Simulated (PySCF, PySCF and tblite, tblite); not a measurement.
# C₁₁H₈F₂S₂: conformers and averaged spectra, part 2 of 4

PySCF and tblite. Atoms count from 0.

### Step 4. Shieldings, conformer 1: PBE0/pcSseg-1

The job: settings as JSON, then the geometry in Å.

```
{"job": {"xc": "PBE0", "basis": "pcSseg-1", "kind": "nmr", "pop": true}, "charge": 0, "multiplicity": 1}
C      4.492785     0.947730    -0.874981
C      4.172751     0.013875     0.016235
C      2.829594    -0.338526     0.380233
S      1.419800     0.415463    -0.304612
C      0.331149    -0.551737     0.646138
C     -1.081912    -0.395696     0.541586
C     -1.765844     0.471885    -0.272792
C     -3.166895     0.385289    -0.133494
C     -4.128883     1.223284    -0.907860
C     -3.522820    -0.553727     0.789713
S     -2.178368    -1.345134     1.502959
C      1.049885    -1.410636     1.446023
F      0.479646    -2.281181     2.290532
C      2.443356    -1.288707     1.294777
F      3.319597    -2.032747     1.983481
H      5.516733     1.174212    -1.110005
H      3.733104     1.510584    -1.391957
H      4.937800    -0.549548     0.534389
H     -1.269629     1.147145    -0.947333
H     -4.031910     1.020674    -1.973638
H     -3.921722     2.280098    -0.746943
H     -5.150712     1.014221    -0.603303
H     -4.512258    -0.829837     1.096879
```

Standard output:

```text
coarse grid: 22328 points
cycle   1  E = -1418.7285060785  dE =  3.039e+00  |g| = 6.983e-01  |ddm| = 5.405e+00
cycle   2  E = -1418.5742775123  dE =  1.542e-01  |g| = 1.098e+00  |ddm| = 1.685e+00
cycle   3  E = -1418.8212129134  dE = -2.469e-01  |g| = 1.717e-01  |ddm| = 1.244e+00
cycle   4  E = -1418.8281232417  dE = -6.910e-03  |g| = 7.968e-02  |ddm| = 3.328e-01
cycle   5  E = -1418.8296927528  dE = -1.570e-03  |g| = 2.173e-02  |ddm| = 1.140e-01
cycle   6  E = -1418.8297751366  dE = -8.238e-05  |g| = 8.901e-03  |ddm| = 2.853e-02
cycle   7  E = -1418.8297941464  dE = -1.901e-05  |g| = 3.222e-03  |ddm| = 1.325e-02
cycle   8  E = -1418.8297967981  dE = -2.652e-06  |g| = 6.781e-04  |ddm| = 4.308e-03
final grid: 212968 points
cycle   9  E = -1418.9359406888  dE = -4.539e-05  |g| = 1.276e-02  |ddm| = 6.101e-02
cycle  10  E = -1418.9358963460  dE =  4.434e-05  |g| = 1.849e-02  |ddm| = 3.565e-02
cycle  11  E = -1418.9359803422  dE = -8.400e-05  |g| = 2.281e-03  |ddm| = 2.407e-02
cycle  12  E = -1418.9359815890  dE = -1.247e-06  |g| = 4.971e-04  |ddm| = 2.996e-03
cycle  13  E = -1418.9359816439  dE = -5.491e-08  |g| = 2.437e-04  |ddm| = 8.174e-04
cycle  14  E = -1418.9359816574  dE = -1.354e-08  |g| = 7.089e-05  |ddm| = 3.015e-04
cycle  15  E = -1418.9359816585  dE = -1.121e-09  |g| = 2.469e-05  |ddm| = 9.411e-05
cycle  16  E = -1418.9359816587  dE = -1.523e-10  |g| = 6.035e-06  |ddm| = 3.462e-05
converged SCF energy = -1418.9359816587

GIAO shielding tensors (ppm)
atom      isotropic    diamagn.    paramagn.     s11        s22        s33       span
  0 C       70.153     257.542    -187.389    -34.665     77.811    167.313    201.979
  1 C       55.109     245.604    -190.494    -61.226     57.874    168.680    229.906
  2 C       60.397     269.530    -209.133      0.648     45.699    134.844    134.196
  3 S      405.047    1061.984    -656.937    241.309    483.811    490.022    248.713
  4 C       61.725     265.249    -203.524      2.864     43.518    138.794    135.930
  5 C       43.804     259.300    -215.496    -26.008     28.676    128.743    154.751
  6 C       58.825     254.916    -196.091    -11.244     49.195    138.524    149.768
  7 C       44.839     265.010    -220.171    -31.400     21.584    144.332    175.731
  8 C      168.996     241.325     -72.329    156.767    159.879    190.341     33.574
  9 C       55.573     265.435    -209.861    -32.532     68.610    130.643    163.175
 10 S      277.104    1057.043    -779.939    147.943    299.000    384.369    236.426
 11 C       36.557     250.707    -214.151     -3.964     39.405     74.229     78.193
 12 F      318.622     473.763    -155.142    228.502    295.231    432.132    203.630
 13 C       34.012     258.621    -224.609    -12.953     39.620     75.368     88.322
 14 F      318.095     470.172    -152.077    216.690    306.304    431.292    214.602
 15 H       26.261      25.095       1.167     24.260     24.484     30.041      5.781
 16 H       25.867      35.101      -9.234     22.658     23.367     31.576      8.918
 17 H       24.563      27.181      -2.618     21.396     23.929     28.364      6.968
 18 H       24.412      35.728     -11.316     19.075     23.853     30.307     11.232
 19 H       29.151      26.705       2.445     24.371     27.506     35.576     11.205
 20 H       29.160      26.736       2.424     24.171     27.815     35.493     11.322
 21 H       29.385      25.082       4.303     23.889     28.833     35.433     11.544
 22 H       24.863      33.348      -8.484     21.586     25.795     27.210      5.624
```

Run time: 97 s. Hardware: 1 thread of Arm Neoverse V2, shared host; peak memory 1.7 GiB.

Key values: HOMO -5.96 eV, LUMO -2.04 eV; dipole 2.74 D.

### Step 5. Shieldings, conformer 2: PBE0/pcSseg-1

The job: settings as JSON, then the geometry in Å.

```
{"job": {"xc": "PBE0", "basis": "pcSseg-1", "kind": "nmr", "pop": false}, "charge": 0, "multiplicity": 1}
C      4.947912    -1.025288     0.041405
C      4.347786     0.096465     0.429292
C      2.925692     0.293414     0.447385
S      1.782666    -0.921239    -0.040287
C      0.417500     0.103155     0.282409
C     -0.922828    -0.339866     0.068889
C     -2.090993     0.349450     0.276719
C     -3.246311    -0.397250    -0.042562
C     -4.633682     0.133071     0.100402
C     -2.935220    -1.646808    -0.489626
S     -1.244523    -1.942079    -0.532223
C      0.852933     1.325155     0.745977
F      0.029928     2.329963     1.081963
C      2.252461     1.427125     0.836290
F      2.876766     2.533293     1.264602
H      6.018331    -1.122454     0.046696
H      4.378667    -1.877439    -0.292182
H      4.922012     0.950707     0.763833
H     -2.125962     1.357831     0.645649
H     -4.835713     0.380827     1.141596
H     -5.361696    -0.601219    -0.233578
H     -4.751825     1.041052    -0.488911
H     -3.608653    -2.420883    -0.800531
```

Standard output:

```text
coarse grid: 22328 points
cycle   1  E = -1418.7272101959  dE =  3.035e+00  |g| = 6.997e-01  |ddm| = 5.414e+00
cycle   2  E = -1418.5745965593  dE =  1.526e-01  |g| = 1.097e+00  |ddm| = 1.717e+00
cycle   3  E = -1418.8230932052  dE = -2.485e-01  |g| = 1.497e-01  |ddm| = 1.236e+00
cycle   4  E = -1418.8277918780  dE = -4.699e-03  |g| = 7.520e-02  |ddm| = 2.673e-01
cycle   5  E = -1418.8291096409  dE = -1.318e-03  |g| = 2.664e-02  |ddm| = 1.095e-01
cycle   6  E = -1418.8292695368  dE = -1.599e-04  |g| = 9.171e-03  |ddm| = 3.728e-02
cycle   7  E = -1418.8292907746  dE = -2.124e-05  |g| = 2.678e-03  |ddm| = 1.320e-02
cycle   8  E = -1418.8292925173  dE = -1.743e-06  |g| = 6.537e-04  |ddm| = 3.172e-03
final grid: 212968 points
cycle   9  E = -1418.9356129195  dE = -4.708e-05  |g| = 1.246e-02  |ddm| = 6.546e-02
cycle  10  E = -1418.9355591912  dE =  5.373e-05  |g| = 1.891e-02  |ddm| = 3.554e-02
cycle  11  E = -1418.9356500704  dE = -9.088e-05  |g| = 2.655e-03  |ddm| = 2.613e-02
cycle  12  E = -1418.9356520023  dE = -1.932e-06  |g| = 5.668e-04  |ddm| = 3.696e-03
cycle  13  E = -1418.9356520762  dE = -7.394e-08  |g| = 1.896e-04  |ddm| = 8.219e-04
cycle  14  E = -1418.9356520830  dE = -6.746e-09  |g| = 8.875e-05  |ddm| = 2.726e-04
cycle  15  E = -1418.9356520847  dE = -1.766e-09  |g| = 3.180e-05  |ddm| = 1.205e-04
cycle  16  E = -1418.9356520850  dE = -2.665e-10  |g| = 5.700e-06  |ddm| = 4.550e-05
converged SCF energy = -1418.9356520850

GIAO shielding tensors (ppm)
atom      isotropic    diamagn.    paramagn.     s11        s22        s33       span
  0 C       69.849     256.597    -186.748    -35.174     77.464    167.257    202.430
  1 C       55.157     244.490    -189.332    -61.141     58.020    168.593    229.735
  2 C       60.209     271.211    -211.002      2.018     44.693    133.916    131.898
  3 S      402.218    1060.822    -658.604    239.143    480.748    486.763    247.620
  4 C       62.120     265.898    -203.778      1.097     45.335    139.926    138.830
  5 C       43.054     258.127    -215.073    -22.962     29.847    122.277    145.239
  6 C       54.065     252.151    -198.086    -13.813     33.552    142.456    156.269
  7 C       42.186     267.092    -224.906    -33.955     21.742    138.772    172.727
  8 C      168.656     240.394     -71.737    156.497    159.326    190.146     33.648
  9 C       59.956     265.672    -205.716    -22.751     70.325    132.293    155.044
 10 S      293.408    1058.235    -764.827    164.195    347.221    368.809    204.614
 11 C       36.539     248.510    -211.971     -3.145     39.545     73.216     76.361
 12 F      318.354     476.852    -158.498    225.900    302.576    426.585    200.686
 13 C       34.020     257.663    -223.642    -12.845     39.628     75.278     88.124
 14 F      318.466     471.242    -152.776    218.435    307.013    429.950    211.516
 15 H       26.264      24.421       1.843     24.230     24.521     30.042      5.812
 16 H       25.877      34.366      -8.489     22.703     23.311     31.616      8.912
 17 H       24.585      27.157      -2.573     21.444     23.941     28.369      6.925
 18 H       24.098      35.755     -11.657     18.691     23.820     29.783     11.092
 19 H       29.171      25.512       3.659     24.474     27.520     35.520     11.047
 20 H       29.422      24.897       4.525     24.031     28.854     35.379     11.348
 21 H       29.177      26.088       3.090     24.338     27.736     35.459     11.121
 22 H       25.052      34.083      -9.031     21.566     25.878     27.713      6.147
```

Wall time 92 s (1 thread of Arm Neoverse V2, shared host); peak memory 1.7 GiB.

This run: HOMO -5.97 eV, LUMO -2.04 eV; dipole 1.65 D.

### Step 6. Shieldings, conformer 3: PBE0/pcSseg-1

The job: settings as JSON, then the geometry in Å.

```
{"job": {"xc": "PBE0", "basis": "pcSseg-1", "kind": "nmr", "pop": false}, "charge": 0, "multiplicity": 1}
C      5.109778    -0.973197    -0.007792
C      3.835290    -1.326264    -0.160529
C      2.702862    -0.456134     0.012668
S      1.095095    -1.081897    -0.208435
C      0.344374     0.443125     0.150053
C     -1.072961     0.595817     0.139317
C     -2.009895    -0.365588    -0.145607
C     -3.337692     0.103964    -0.064917
C     -4.533303    -0.749160    -0.329702
C     -3.383951     1.422460     0.281489
S     -1.831922     2.115745     0.515038
C      1.317295     1.377230     0.423425
F      1.044641     2.651879     0.735197
C      2.630417     0.875854     0.346357
F      3.699288     1.648231     0.582178
H      5.900903    -1.686955    -0.154169
H      5.403888     0.024466     0.265028
H      3.577021    -2.340304    -0.435947
H     -1.744469    -1.375505    -0.404599
H     -4.549107    -1.597594     0.352914
H     -4.500789    -1.137324    -1.346793
H     -5.448221    -0.177436    -0.200902
H     -4.253294     2.035570     0.415630
```

Standard output:

```text
coarse grid: 22328 points
cycle   1  E = -1418.7263113620  dE =  3.033e+00  |g| = 6.947e-01  |ddm| = 5.405e+00
cycle   2  E = -1418.5824602537  dE =  1.439e-01  |g| = 1.078e+00  |ddm| = 1.665e+00
cycle   3  E = -1418.8201029145  dE = -2.376e-01  |g| = 1.576e-01  |ddm| = 1.198e+00
cycle   4  E = -1418.8255707316  dE = -5.468e-03  |g| = 7.612e-02  |ddm| = 2.989e-01
cycle   5  E = -1418.8269886853  dE = -1.418e-03  |g| = 2.310e-02  |ddm| = 1.109e-01
cycle   6  E = -1418.8270898019  dE = -1.011e-04  |g| = 9.345e-03  |ddm| = 3.037e-02
cycle   7  E = -1418.8271111968  dE = -2.139e-05  |g| = 2.882e-03  |ddm| = 1.293e-02
cycle   8  E = -1418.8271132628  dE = -2.066e-06  |g| = 7.412e-04  |ddm| = 4.062e-03
final grid: 212968 points
cycle   9  E = -1418.9347411942  dE = -4.957e-05  |g| = 1.281e-02  |ddm| = 5.629e-02
cycle  10  E = -1418.9346924097  dE =  4.878e-05  |g| = 1.894e-02  |ddm| = 3.682e-02
cycle  11  E = -1418.9347815076  dE = -8.910e-05  |g| = 2.228e-03  |ddm| = 2.477e-02
cycle  12  E = -1418.9347826581  dE = -1.151e-06  |g| = 5.999e-04  |ddm| = 3.032e-03
cycle  13  E = -1418.9347827435  dE = -8.540e-08  |g| = 2.532e-04  |ddm| = 9.567e-04
cycle  14  E = -1418.9347827583  dE = -1.480e-08  |g| = 7.043e-05  |ddm| = 3.096e-04
cycle  15  E = -1418.9347827594  dE = -1.065e-09  |g| = 2.779e-05  |ddm| = 1.013e-04
cycle  16  E = -1418.9347827596  dE = -1.901e-10  |g| = 7.607e-06  |ddm| = 3.769e-05
converged SCF energy = -1418.9347827596

GIAO shielding tensors (ppm)
atom      isotropic    diamagn.    paramagn.     s11        s22        s33       span
  0 C       62.274     250.774    -188.501    -47.193     64.359    169.656    216.849
  1 C       53.941     244.579    -190.637    -58.027     65.641    154.209    212.236
  2 C       62.736     272.590    -209.855     -2.219     48.489    141.936    144.154
  3 S      382.770    1061.778    -679.008    223.445    454.305    470.560    247.115
  4 C       61.218     266.046    -204.829      6.013     39.818    137.822    131.810
  5 C       43.926     259.066    -215.139    -26.282     29.199    128.862    155.144
  6 C       59.439     254.969    -195.530    -10.936     50.848    138.405    149.342
  7 C       44.910     265.907    -220.997    -31.477     21.805    144.402    175.879
  8 C      168.996     240.891     -71.895    156.718    159.935    190.334     33.616
  9 C       56.070     266.188    -210.118    -31.836     69.414    130.631    162.467
 10 S      278.657    1057.381    -778.724    149.402    302.028    384.542    235.140
 11 C       35.491     250.425    -214.934     -4.965     36.751     74.688     79.653
 12 F      316.529     474.627    -158.098    227.084    294.153    428.351    201.267
 13 C       32.937     258.888    -225.951    -10.511     36.978     72.344     82.855
 14 F      316.272     472.513    -156.242    215.735    298.489    434.591    218.856
 15 H       25.911      24.189       1.722     23.645     24.681     29.407      5.762
 16 H       25.271      30.680      -5.408     22.027     23.120     30.668      8.641
 17 H       25.297      29.840      -4.543     21.347     24.463     30.081      8.733
 18 H       24.453      35.798     -11.345     19.196     23.862     30.301     11.106
 19 H       29.172      26.327       2.845     24.272     27.697     35.546     11.274
 20 H       29.169      26.324       2.844     24.308     27.638     35.559     11.251
 21 H       29.398      24.837       4.561     23.918     28.837     35.438     11.520
 22 H       24.889      33.706      -8.817     21.609     25.827     27.230      5.621
```

It took 92 s on 1 thread of Arm Neoverse V2, shared host; peak memory 1.7 GiB.

This run: HOMO -5.94 eV, LUMO -1.95 eV; dipole 2.69 D.

### Step 7. Shieldings, conformer 4: PBE0/pcSseg-1

The job: settings as JSON, then the geometry in Å.

```
{"job": {"xc": "PBE0", "basis": "pcSseg-1", "kind": "nmr", "pop": false}, "charge": 0, "multiplicity": 1}
C      5.170780    -1.214698    -0.196235
C      4.041051    -1.417430     0.478162
C      2.767054    -0.826044     0.166988
S      1.382066    -1.194875     1.150218
C      0.323502    -0.183303     0.219040
C     -1.061597    -0.040503     0.534743
C     -2.009377     0.711511    -0.112496
C     -3.291845     0.619057     0.471577
C     -4.487935     1.342674    -0.049780
C     -3.296779    -0.204947     1.557295
S     -1.754907    -0.881714     1.892442
C      1.036716     0.403130    -0.803275
F      0.496049     1.244098    -1.697954
C      2.396621     0.044251    -0.831846
F      3.236555     0.522322    -1.760226
H      5.222019    -0.571783    -1.056693
H      6.085176    -1.695013     0.103539
H      4.027382    -2.071420     1.340087
H     -1.799087     1.311564    -0.978410
H     -5.366613     1.109352     0.545286
H     -4.676828     1.060049    -1.084236
H     -4.318413     2.417997    -0.021256
H     -4.126342    -0.457292     2.187812
```

Standard output:

```text
coarse grid: 22328 points
cycle   1  E = -1418.7255415687  dE =  3.031e+00  |g| = 6.970e-01  |ddm| = 5.422e+00
cycle   2  E = -1418.5772197533  dE =  1.483e-01  |g| = 1.087e+00  |ddm| = 1.713e+00
cycle   3  E = -1418.8218084364  dE = -2.446e-01  |g| = 1.440e-01  |ddm| = 1.218e+00
cycle   4  E = -1418.8260318088  dE = -4.223e-03  |g| = 7.283e-02  |ddm| = 2.468e-01
cycle   5  E = -1418.8272433231  dE = -1.212e-03  |g| = 2.645e-02  |ddm| = 1.001e-01
cycle   6  E = -1418.8273988127  dE = -1.555e-04  |g| = 8.837e-03  |ddm| = 3.586e-02
cycle   7  E = -1418.8274185252  dE = -1.971e-05  |g| = 2.559e-03  |ddm| = 1.246e-02
cycle   8  E = -1418.8274201028  dE = -1.578e-06  |g| = 6.994e-04  |ddm| = 3.165e-03
final grid: 212968 points
cycle   9  E = -1418.9344893588  dE = -4.833e-05  |g| = 1.280e-02  |ddm| = 6.291e-02
cycle  10  E = -1418.9344275117  dE =  6.185e-05  |g| = 1.990e-02  |ddm| = 3.761e-02
cycle  11  E = -1418.9345289330  dE = -1.014e-04  |g| = 2.500e-03  |ddm| = 2.736e-02
cycle  12  E = -1418.9345306328  dE = -1.700e-06  |g| = 5.687e-04  |ddm| = 3.534e-03
cycle  13  E = -1418.9345307037  dE = -7.088e-08  |g| = 1.856e-04  |ddm| = 7.610e-04
cycle  14  E = -1418.9345307099  dE = -6.230e-09  |g| = 8.518e-05  |ddm| = 2.586e-04
cycle  15  E = -1418.9345307115  dE = -1.649e-09  |g| = 3.212e-05  |ddm| = 1.196e-04
cycle  16  E = -1418.9345307118  dE = -2.660e-10  |g| = 5.884e-06  |ddm| = 4.211e-05
converged SCF energy = -1418.9345307118

GIAO shielding tensors (ppm)
atom      isotropic    diamagn.    paramagn.     s11        s22        s33       span
  0 C       62.587     251.598    -189.011    -46.720     64.816    169.666    216.386
  1 C       53.891     244.003    -190.112    -58.234     65.446    154.461    212.695
  2 C       62.542     273.019    -210.478     -0.878     47.385    141.118    141.996
  3 S      379.962    1060.216    -680.254    221.541    446.086    472.259    250.718
  4 C       61.584     266.363    -204.779      4.332     41.442    138.977    134.646
  5 C       43.237     257.907    -214.670    -23.160     30.220    122.653    145.813
  6 C       54.570     252.393    -197.823    -13.161     34.395    142.475    155.637
  7 C       42.275     266.982    -224.706    -34.130     22.101    138.855    172.984
  8 C      168.663     240.551     -71.888    156.516    159.343    190.130     33.614
  9 C       60.612     265.782    -205.170    -21.819     71.480    132.175    153.994
 10 S      295.265    1057.975    -762.710    164.819    351.418    369.558    204.739
 11 C       35.447     248.242    -212.795     -4.036     36.655     73.722     77.758
 12 F      316.180     477.507    -161.327    224.564    301.153    422.823    198.259
 13 C       32.873     257.275    -224.402    -10.495     36.874     72.240     82.735
 14 F      316.615     473.574    -156.959    217.389    299.166    433.289    215.900
 15 H       25.287      31.413      -6.126     22.036     23.149     30.678      8.642
 16 H       25.929      23.449       2.481     23.673     24.699     29.417      5.744
 17 H       25.317      28.631      -3.314     21.404     24.403     30.145      8.741
 18 H       24.109      35.913     -11.804     18.673     23.852     29.802     11.129
 19 H       29.428      24.730       4.698     24.043     28.862     35.378     11.335
 20 H       29.182      26.164       3.019     24.379     27.691     35.477     11.097
 21 H       29.180      25.971       3.209     24.447     27.582     35.510     11.063
 22 H       25.093      33.822      -8.729     21.601     25.929     27.749      6.148
```

Run time: 91 s. Hardware: 1 thread of Arm Neoverse V2, shared host; peak memory 1.7 GiB.

Key values: HOMO -5.95 eV, LUMO -1.95 eV; dipole 1.53 D.

(Part 2 of 4 ends here.)
